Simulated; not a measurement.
**A bilayer of two NbSeS sheets of the 1H type: two sheets slid over each other**

Aim: map the energy of a bilayer of two NbSeS sheets of the 1H type (6 atoms in the cell) over two coordinates, and find its wells, ridges and stiffness.

Program: an electronic-structure code. Level of theory: DFT PBE+D3(BJ), scalar-relativistic, plane waves, PAW. These are calculated values, not measurements.

5 further runs of the same task are left out: 5 set aside as unsound or not needed.

## 1. The system as given

Symmetry: P3m1, No. 156, trigonal system. Conventional cell: a = 3.377 Å, b = 3.377 Å, c = 32.000 Å, α = 90.00°, β = 90.00°, γ = 120.00°. Around Nb (site symmetry 3m) lie 3 S at 2.46 Å and 3 Se at 2.61 Å. Around S (site symmetry 3m) lie 3 Nb at 2.46 Å. Around Se (site symmetry 3m) lie 3 Nb at 2.61 Å.

Structure file:

```
CELL_PARAMETERS angstrom
3.37737 0.00000 0.00000
-1.68868 2.92489 0.00000
0.00000 0.00000 32.00000
ATOMIC_POSITIONS crystal
Nb 0.00000 0.00000 0.50237
S 0.33333 0.66667 0.54948
Se 0.33333 0.66667 0.44815
```

This sheet was relaxed beforehand with the same method; its gap on the mesh is none (metal).

## 2. Setting up the map

Atoms count from 1 in the order of the input.

The upper layer of a bilayer is slid over the lower one; relaxed at each slide: nothing; the origin of the map has Se6 above S2; the distance between the facing planes is held at 3.62 Å.

The axes are (1) slide of the upper layer along the first cell vector, from Se6 above S2: 6 values from 0.000 to 0.833, periodic; (2) slide of the upper layer along the second cell vector, from Se6 above S2: 6 values from 0.000 to 0.833, periodic.

Nothing else is relaxed. Points are written as (first, second).

The two vectors of the plane (Å): (3.377, 0.000, 0.000); (-1.689, 2.925, 0.000).

Of the runs on the grid, 8 are shown in the steps below; the others differ only in the two coordinates.

## 3. The run at (0/6, 0/6) of the map's two axes

A dipole layer in the vacuum cancels the field that periodic copies would set up if the slab's two faces differ.

input.yaml

```yaml
crystal:
  lattice:
    - [3.3773691119, 0.0, 0.0]
    - [-1.688684556, 2.9248874489, 0.0]
    - [0.0, 0.0, 23.9854217908]
  atoms:
    - { symbol: Nb, position: [0.0, 0.0, 0.2599462327] }
    - { symbol: S, position: [0.3333333333, 0.6666666667, 0.3228090364] }
    - { symbol: Se, position: [0.3333333333, 0.6666666667, 0.1876139615] }
    - { symbol: Nb, position: [0.0, 0.0, 0.5460663166] }
    - { symbol: S, position: [0.3333333333, 0.6666666667, 0.6089291203] }
    - { symbol: Se, position: [0.3333333333, 0.6666666667, 0.4737340454] }
basis:
  ecutwfc: 420
kpoints:
  mp_grid: { grid: [12, 12, 1] }
hamiltonian:
  xc: pbe
  dispersion: d3bj
scf:
  occupations: { method: gaussian, width: 0.1 }
output:
  forces: true
  eigenvalues: true
efield:
  axis: 3
  dipole_correction: true
  ramp_width: 0.04
```

The run is started by

```sh
> dft run input.yaml --threads 4 --pin off --max-ram 12288MiB --backend cpu --events-out ev --progress --plain --runs-dir out
```

What it wrote (excerpt; [...] marks lines left out):

```text
Warning: RAYON_NUM_THREADS=4 ignored (pool sized by the plan → 4); use --threads N
[...]
Pseudopotentials: kind: paw
Pseudopotential: Nb, paw, valence charge 13, recommended cutoff 420 eV (normal), Nb.paw
Pseudopotential: S, paw, valence charge 6, recommended cutoff 420 eV (normal), S.paw
Pseudopotential: Se, paw, valence charge 16, recommended cutoff 420 eV (normal), Se.paw
Functional definition: PBE
[...]
Crystal: 6 atoms, lattice volume = 236.938 Å³
Basis set: ecut = 420 eV, 4677 PW (Γ), exchange–correlation on 48×48×324 points (8 copies of the dense FFT grid, shifted against one another)
Bands: 42, of which v1, the nominal top of the filled ones, is band 35 counted from 1 (34 counted from 0)
Symmetry: 6 space group operations
[...]
Free energy (F): -21854.755679 eV
[...]
E sigma→0 (E₀):  -21854.740954 eV
Entropy (-TS):   -0.029450 eV (-4.908 meV/atom)
Fermi energy:    2.533284 eV
Dipole field:    D = -0.009770 V/Å  (p = -0.012792 e·Å, saw-weighted, corrected)
Work function:   Φ+ = 5.8401 eV   Φ− = 5.6057 eV
Levels:          The Fermi level and band energies are counted from a zero that moves with the ramp; work functions are not
[...]
--- Forces (eV/Å), atoms counted from 1 ---
  atom   1  Nb     0.00000000     0.00000000     0.09002917
  atom   2  S      0.00000000    -0.00000000     0.01712843
  atom   3  Se     0.00000000    -0.00000000    -0.01838266
  atom   4  Nb     0.00000000     0.00000000    -0.10433806
  atom   5  S      0.00000000    -0.00000000     0.03289319
  atom   6  Se     0.00000000    -0.00000000    -0.01737497
[...]
--- Band table (eV; the first three rows and the last of 19) ---
[...]
```

Wall time 4.8 s (4 threads of Arm Neoverse V1, shared host); peak memory 0.59 GiB.

This gives work function 5.84 eV (top face), 5.61 eV (bottom face); dipole along +c -0.013 e·Å per cell.

## 4. Changing settings: basis.precision f64, occupations.method tetrahedron, eigensolver.kind davidson, width left out

Changes to input.yaml since step 3:

```diff
@@ -14,2 +14,3 @@
   ecutwfc: 420
+  precision: f64
 kpoints:
@@ -20,3 +21,4 @@
 scf:
-  occupations: { method: gaussian, width: 0.1 }
+  occupations: { method: tetrahedron }
+  eigensolver: { kind: davidson }
 output:
```

The run is started by

```sh
> dft run input.yaml --threads 4 --pin off --max-ram 12288MiB --backend cpu --events-out ev --progress --plain --runs-dir out
```

What it wrote (excerpt; [...] marks lines left out):

```text
Warning: output.forces, output.stress, relax.cell or npt_langevin: where a Kohn–Sham band that disperses or a degenerate level is filled in part under the method tetrahedron, the forces or the stress that this run publishes need not agree with its energy (scf.occupations.method in the [...]
Warning: RAYON_NUM_THREADS=4 ignored (pool sized by the plan → 4); use --threads N
[...]
[... 3 set-up lines as earlier in the session ...]
[...]
Dipole field:    D = -0.009745 V/Å  (p = -0.012760 e·Å, saw-weighted, corrected)
Work function:   Φ+ = 5.8482 eV   Φ− = 5.6145 eV
Levels:          The Fermi level and band energies are counted from a zero that moves with the ramp; work functions are not
[...]
--- Forces (eV/Å), atoms counted from 1 ---
  atom   1  Nb     0.00000000    -0.00000000     0.08601896
  atom   2  S      0.00000000    -0.00000000     0.01440524
  atom   3  Se     0.00000000    -0.00000000    -0.01209420
  atom   4  Nb     0.00000000     0.00000000    -0.11285859
  atom   5  S      0.00000000    -0.00000000     0.03382244
  atom   6  Se     0.00000000     0.00000000    -0.00929662
[...]
--- Band table (eV; the first three rows and the last of 19) ---
[...]
```

Run time: 11 s. Hardware: 4 threads of Arm Neoverse V1, shared host; peak memory 0.58 GiB.

```csv
run,ending,energy change,gap (eV),force (eV/Å),cycles,time
step 3,converged,0,0.00,0.10,12,4.8 s
variant,converged,+0.2 meV/atom (σ→0),0.00,0.11,13,11 s
```

Changing the arithmetic precision, smearing and solver hardly moves the energy: +0.2 meV/atom. Cost: 13 SCF cycles against 12, 11 s against 4.8 s.

## 5. Point (0/6, 2/6) of the map's two axes

Changes to input.yaml since step 3:

```diff
@@ -9,5 +9,5 @@
     - { symbol: Se, position: [0.3333333333, 0.6666666667, 0.1876139615] }
-    - { symbol: Nb, position: [0.0, 0.0, 0.5460663166] }
-    - { symbol: S, position: [0.3333333333, 0.6666666667, 0.6089291203] }
-    - { symbol: Se, position: [0.3333333333, 0.6666666667, 0.4737340454] }
+    - { symbol: Nb, position: [0.0, 0.3333333333, 0.5460663166] }
+    - { symbol: S, position: [0.3333333333, 1.0, 0.6089291203] }
+    - { symbol: Se, position: [0.3333333333, 1.0, 0.4737340454] }
 basis:
```

The run is started by

```sh
> dft run input.yaml --threads 4 --pin off --max-ram 12288MiB --backend cpu --events-out ev --progress --plain --runs-dir out
```

What it wrote:

```text
Warning: RAYON_NUM_THREADS=4 ignored (pool sized by the plan → 4); use --threads N
Engine: dft, aarch64-unknown-linux-gnu
[... 5 set-up lines as earlier in the session ...]
  parameter kappa = 0.804
  parameter beta = 0.06672455060314922
  exchange = pbe_x(kappa = kappa, mu = beta*pi^2/3)
  correlation = pbe_c(beta = beta)
Crystal: 6 atoms, lattice volume = 236.938 Å³
Basis set: ecut = 420 eV, 4677 PW (Γ), exchange–correlation on 48×48×324 points (8 copies of the dense FFT grid, shifted against one another)
Bands: 42, of which v1, the nominal top of the filled ones, is band 35 counted from 1 (34 counted from 0)
Symmetry: 1 space group operations
Space group: P1 (ITA 1), of the structure as read, at distance tolerance 6.2e-5 Å
k-points: 74 of 144 (time reversal used)
Non-local potential: Nb, projectors of the file, l = 0: 3, l = 1: 2, l = 2: 2, l = 3: 1
Non-local potential: S, projectors of the file, l = 0: 2, l = 1: 2, l = 2: 2
Non-local potential: Se, projectors of the file, l = 0: 2, l = 1: 2, l = 2: 3, l = 3: 1
PAW form: soft (Blöchl's): semilocal exchange-correlation on the pseudo side does not see the compensation charge
PAW one-centre angular grid: Nb, 590 points (default); XC on 64 Gauss nodes
PAW one-centre angular grid: S, 110 points (default); XC on 64 Gauss nodes
PAW one-centre angular grid: Se, 590 points (default); XC on 64 Gauss nodes
Initial density: superposition of atomic densities (neutral atoms: chi_scale 0, normalization atom), corrected by the library's trained network
Initial wavefunctions: pseudopotential atomic-orbital guess
Functional: x = pbe(κ = 0.804, μ = 0.2195149727645171), c = pbe(β = 0.06672455060314922)
SCF iter   1: F=—  HF=-21855.043010 eV  |F-HF|=—  |Δ(HF+E_count)|=         —  Δρ=1.53e-2  dr2=1.93e1  ethr=1.77e-3  p=-0.078 e·Å  D=-5.93e-2 V/Å  ΔV_dip=1.42 eV  dr2_dipole=1.21e1  V_vac-E_F(+/−)=5.86/4.44 eV  ⟨swp⟩=8.1  Hψ=12979  notcnv=0
efield: sawtooth ramp at fractional position 0.8783 (placed from the atoms, in the widest stretch of the axis that holds none; the zero of the levels goes with the place), width 0.0400; the density the first Hamiltonian is built on has a dipole p = -0.078 e·Å; the dipole correction subtracts the counter field D = -5.93e-2 V/Å, which shifts the + side's vacuum level by +1.42 eV against the − side's; the planar-averaged density in the ramp window peaks in size at 5.7e-5 e/Å³
preconditioner: auto → LDOS  [metal: Δε(μ)=0.069 eV  Ē_g=7.612 eV  σ=0.100 eV  W_gap=0.36  n_scr=46 (ndim 8)  ℏωp=14.1 eV  f_vac=0.462  D(μ)=3.97/eV (n_scr^D=12)  β→1.0]
SCF iter   2: F=—  HF=-21855.206252 eV  |F-HF|=—  |Δ(HF+E_count)|=   1.63e-1  Δρ=1.60e-2  dr2=1.96e1  ethr=1.77e-3  p=0.087 e·Å  D=6.66e-2 V/Å  ΔV_dip=-1.60 eV  dr2_dipole=1.36e1  V_vac-E_F(+/−)=5.52/7.12 eV  ⟨swp⟩=3.0  Hψ=4678  notcnv=0  defer=105
SCF iter   3: F=—  HF=-21854.852528 eV  |F-HF|=—  |Δ(HF+E_count)|=   3.54e-1  Δρ=7.46e-3  dr2=4.66e0  ethr=1.77e-3  p=0.035 e·Å  D=2.65e-2 V/Å  ΔV_dip=-0.64 eV  dr2_dipole=3.26e0  V_vac-E_F(+/−)=5.64/6.28 eV  ⟨swp⟩=2.1  Hψ=3850  notcnv=0  defer=106
SCF iter   4: F=—  HF=-21854.769397 eV  |F-HF|=—  |Δ(HF+E_count)|=   8.31e-2  Δρ=1.86e-3  dr2=1.64e-1  ethr=1.77e-3  p=-0.011 e·Å  D=-8.35e-3 V/Å  ΔV_dip=0.20 eV  dr2_dipole=6.60e-2  V_vac-E_F(+/−)=5.80/5.60 eV  ⟨swp⟩=1.6  Hψ=3859  notcnv=0  defer=112
SCF iter   5: F=—  HF=-21854.769335 eV  |F-HF|=—  |Δ(HF+E_count)|=   6.18e-5  Δρ=4.80e-4  dr2=2.30e-3  ethr=2.34e-4  p=-0.011 e·Å  D=-8.53e-3 V/Å  ΔV_dip=0.20 eV  dr2_dipole=1.39e-3  V_vac-E_F(+/−)=5.81/5.61 eV  ⟨swp⟩=1.1  Hψ=2961  notcnv=0  defer=135
SCF iter   6: F=—  HF=-21854.769302 eV  |F-HF|=—  |Δ(HF+E_count)|=   3.35e-5  Δρ=3.92e-4  dr2=5.70e-3  ethr=3.28e-6  p=-0.012 e·Å  D=-9.27e-3 V/Å  ΔV_dip=0.22 eV  dr2_dipole=1.96e-3  V_vac-E_F(+/−)=5.83/5.61 eV  ⟨swp⟩=2.0  Hψ=3772  notcnv=0  defer=135
SCF iter   7: F=—  HF=-21854.769269 eV  |F-HF|=—  |Δ(HF+E_count)|=   3.29e-5  Δρ=1.59e-4  dr2=1.09e-3  ethr=3.28e-6  p=-0.013 e·Å  D=-9.81e-3 V/Å  ΔV_dip=0.24 eV  dr2_dipole=4.20e-4  V_vac-E_F(+/−)=5.84/5.60 eV  ⟨swp⟩=1.0  Hψ=2957  notcnv=0  defer=135
SCF iter   8: F=—  HF=-21854.769260 eV  |F-HF|=—  |Δ(HF+E_count)|=   8.76e-6  Δρ=2.87e-5  dr2=4.99e-6  ethr=1.56e-6  p=-0.013 e·Å  D=-9.88e-3 V/Å  ΔV_dip=0.24 eV  dr2_dipole=3.29e-7  V_vac-E_F(+/−)=5.84/5.60 eV  ⟨swp⟩=1.0  Hψ=2958  notcnv=0  defer=135
SCF iter   9: F=—  HF=-21854.769195 eV  |F-HF|=—  |Δ(HF+E_count)|=   6.51e-5  Δρ=1.57e-5  dr2=2.41e-6  ethr=7.13e-9  p=-0.013 e·Å  D=-9.87e-3 V/Å  ΔV_dip=0.24 eV  dr2_dipole=3.40e-7  V_vac-E_F(+/−)=5.84/5.60 eV  ⟨swp⟩=2.6  Hψ=4875  notcnv=0  defer=133
SCF iter  10: F=—  HF=-21854.769195 eV  |F-HF|=—  |Δ(HF+E_count)|=   1.11e-7  Δρ=5.16e-6  dr2=2.40e-7  ethr=3.45e-9  p=-0.013 e·Å  D=-9.79e-3 V/Å  ΔV_dip=0.23 eV  dr2_dipole=3.82e-8  V_vac-E_F(+/−)=5.84/5.60 eV  ⟨swp⟩=2.0  Hψ=3736  notcnv=0  defer=133
SCF iter  11: F=-21854.769195 eV  HF=-21854.769195 eV  |F-HF|=1.44e-8  |Δ(HF+E_count)|=   5.73e-8  Δρ=1.97e-6  dr2=2.30e-8  ethr=1.43e-10  p=-0.013 e·Å  D=-9.79e-3 V/Å  ΔV_dip=0.23 eV  dr2_dipole=8.58e-9  V_vac-E_F(+/−)=5.84/5.60 eV  ⟨swp⟩=12.0  Hψ=12991  notcnv=0
SCF 1 converged in 11 iterations: F = -21854.769195 eV  dr2 = 2.30e-8
SCF converged after 11 iterations
Free energy (F): -21854.769195 eV
Harris-Foulkes:  -21854.769195 eV  (|F-HF|=1.44e-8)
Internal energy: -21854.739624 eV  (E = F + TS)
E sigma→0 (E₀):  -21854.754409 eV
Entropy (-TS):   -0.029571 eV (-4.929 meV/atom)
Fermi energy:    2.527538 eV
Dipole field:    D = -0.009908 V/Å  (p = -0.012974 e·Å, saw-weighted, corrected)
Work function:   Φ+ = 5.8390 eV   Φ− = 5.6014 eV
Levels:          The Fermi level and band energies are counted from a zero that moves with the ramp; work functions are not
--- Per-component energies (eV) ---
  E_band       = -1521.420106
  E_kinetic    = 1239.984912
  E_local      = -48402.433326  (includes V_loc(G=0)·N_el)
  E_nonlocal   = -897.214798
  E_hartree    = 23561.211352
  E_xc         = -754.685067
  E_vxc        = -798.375796  (∫ρ·V_xc dr)
  E_paw        = -11169.029487  (= ΣΔE_a)
  E_vpaw       = 214.479751  (= ΣTr[D̂ρ^β])
  E_aug_tail   = -0.001161  (compensation charges beyond the density's cutoff)
  E_efield     = 0.000064  (sawtooth field / dipole correction)
  E_vefield    = -0.291906  (∫n·V_field dr)
  E_ewald      = 14569.584672
  E_disp       = -2.156786  (pairwise vdW)
  E_smearing   = -0.029571  (= −TS)
  E_closure    = -0.000000  (closes the sum)
  Σ components = -21854.769195   (vs F -21854.769195, Δ=0.00e0)
--- Forces (eV/Å), atoms counted from 1 ---
  atom   1  Nb     0.00369034     0.00410522     0.06344700
  atom   2  S      0.00229115    -0.01762444     0.07491594
  atom   3  Se     0.00020241     0.00038595    -0.00369696
  atom   4  Nb    -0.00088601     0.00662373    -0.07928426
  atom   5  S     -0.00044429    -0.00038367     0.01943786
  atom   6  Se    -0.00485361     0.00689381    -0.07482686
  max |Σ_I F_I| component: 7.27e-6 eV/Å
--- Band table (eV; the first three rows and the last of 74) ---
  k-point 0: bands = ["-52.4228", "-52.4169", "-44.4778", "-44.4775", "-44.4592", "-44.4592", "-44.4448", "-44.4447", "-44.4314", "-44.4230", "-44.4229", "-44.4085", "-28.5327", "-28.5254", "-28.3729", "-28.3723", "-28.3683", "-28.3677", "-11.1467", "-11.0969", "-10.0187", "-9.9402", "-2.6554", "-2.3730", "0.2002", "0.2005", "0.2103", "0.2104", "0.6866", "1.3296", "1.6836", "1.6837", "1.6918", "1.6919", "3.1874", "3.5291", "5.5321", "5.5325", "5.5521", "5.5522", "5.7346", "5.7348"]
  k-point 1: bands = ["-52.4208", "-52.4150", "-44.4776", "-44.4775", "-44.4592", "-44.4590", "-44.4448", "-44.4447", "-44.4313", "-44.4231", "-44.4229", "-44.4084", "-28.5278", "-28.5205", "-28.3956", "-28.3907", "-28.3774", "-28.3731", "-11.0611", "-11.0115", "-9.9850", "-9.9087", "-2.5499", "-2.2678", "-0.0731", "-0.0382", "0.2502", "0.2612", "0.5960", "1.0351", "1.5678", "1.5756", "1.6439", "1.7858", "3.1356", "3.3997", "5.3628", "5.3854", "5.5387", "5.6052", "5.6348", "5.6550"]
  k-point 2: bands = ["-52.4154", "-52.4095", "-44.4775", "-44.4769", "-44.4591", "-44.4584", "-44.4449", "-44.4447", "-44.4310", "-44.4232", "-44.4229", "-44.4081", "-28.5146", "-28.5073", "-28.4571", "-28.4522", "-28.3912", "-28.3869", "-10.8187", "-10.7702", "-9.8899", "-9.8202", "-2.2719", "-1.9956", "-0.6190", "-0.5714", "0.1915", "0.3278", "0.3423", "0.4316", "1.3666", "1.3771", "1.4889", "1.7465", "2.8959", "3.0033", "4.9763", "5.1376", "5.4234", "5.4451", "5.5301", "5.6384"]
  k-point 73: bands = ["-52.3930", "-52.3871", "-44.4775", "-44.4744", "-44.4590", "-44.4561", "-44.4454", "-44.4451", "-44.4299", "-44.4236", "-44.4233", "-44.4070", "-28.7021", "-28.6981", "-28.4593", "-28.4520", "-28.4476", "-28.4426", "-9.6389", "-9.6088", "-9.4196", "-9.3947", "-2.6484", "-2.6114", "-1.7100", "-1.6768", "-1.0618", "-0.9669", "-0.1987", "-0.1859", "0.9215", "1.1510", "1.7505", "1.7689", "2.3187", "2.4030", "5.3326", "5.3375", "5.6897", "5.7029", "6.4700", "6.5592"]
```

Wall time 17 s (4 threads of Arm Neoverse V1, shared host); peak memory 0.86 GiB.

This gives work function 5.84 eV (top face), 5.60 eV (bottom face); dipole along +c -0.013 e·Å per cell.

## 6. Grid point (2/6, 4/6) of the map's two axes

Changes to input.yaml since step 5:

```diff
@@ -9,5 +9,5 @@
     - { symbol: Se, position: [0.3333333333, 0.6666666667, 0.1876139615] }
-    - { symbol: Nb, position: [0.0, 0.3333333333, 0.5460663166] }
-    - { symbol: S, position: [0.3333333333, 1.0, 0.6089291203] }
-    - { symbol: Se, position: [0.3333333333, 1.0, 0.4737340454] }
+    - { symbol: Nb, position: [0.3333333333, 0.6666666667, 0.5460663166] }
+    - { symbol: S, position: [0.6666666667, 1.3333333333, 0.6089291203] }
+    - { symbol: Se, position: [0.6666666667, 1.3333333333, 0.4737340454] }
 basis:
```

The run is started by

```sh
> dft run input.yaml --threads 4 --pin off --max-ram 12288MiB --backend cpu --events-out ev --progress --plain --runs-dir out
```

What it wrote (excerpt; [...] marks lines left out):

```text
[...]
SCF converged after 11 iterations
Free energy (F): -21854.776648 eV
[...]
E sigma→0 (E₀):  -21854.761847 eV
Entropy (-TS):   -0.029602 eV (-4.934 meV/atom)
Fermi energy:    2.525193 eV
Dipole field:    D = -0.009764 V/Å  (p = -0.012785 e·Å, saw-weighted, corrected)
Work function:   Φ+ = 5.8353 eV   Φ− = 5.6011 eV
Levels:          The Fermi level and band energies are counted from a zero that moves with the ramp; work functions are not
[...]
--- Forces (eV/Å), atoms counted from 1 ---
  atom   1  Nb     0.00000000     0.00000000     0.05684321
  atom   2  S      0.00000000    -0.00000000     0.10107009
  atom   3  Se     0.00000000    -0.00000000     0.00062411
  atom   4  Nb     0.00000000    -0.00000000    -0.06667553
  atom   5  S      0.00000000    -0.00000000     0.01086701
  atom   6  Se     0.00000000    -0.00000000    -0.10277092
[...]
--- Band table (eV; the first three rows and the last of 19) ---
[...]
```

Run time: 4.6 s. Hardware: 4 threads of Arm Neoverse V1, shared host; peak memory 0.59 GiB.

This gives work function 5.84 eV (top face), 5.60 eV (bottom face); dipole along +c -0.013 e·Å per cell.

(Continued in part 2 of 4.)
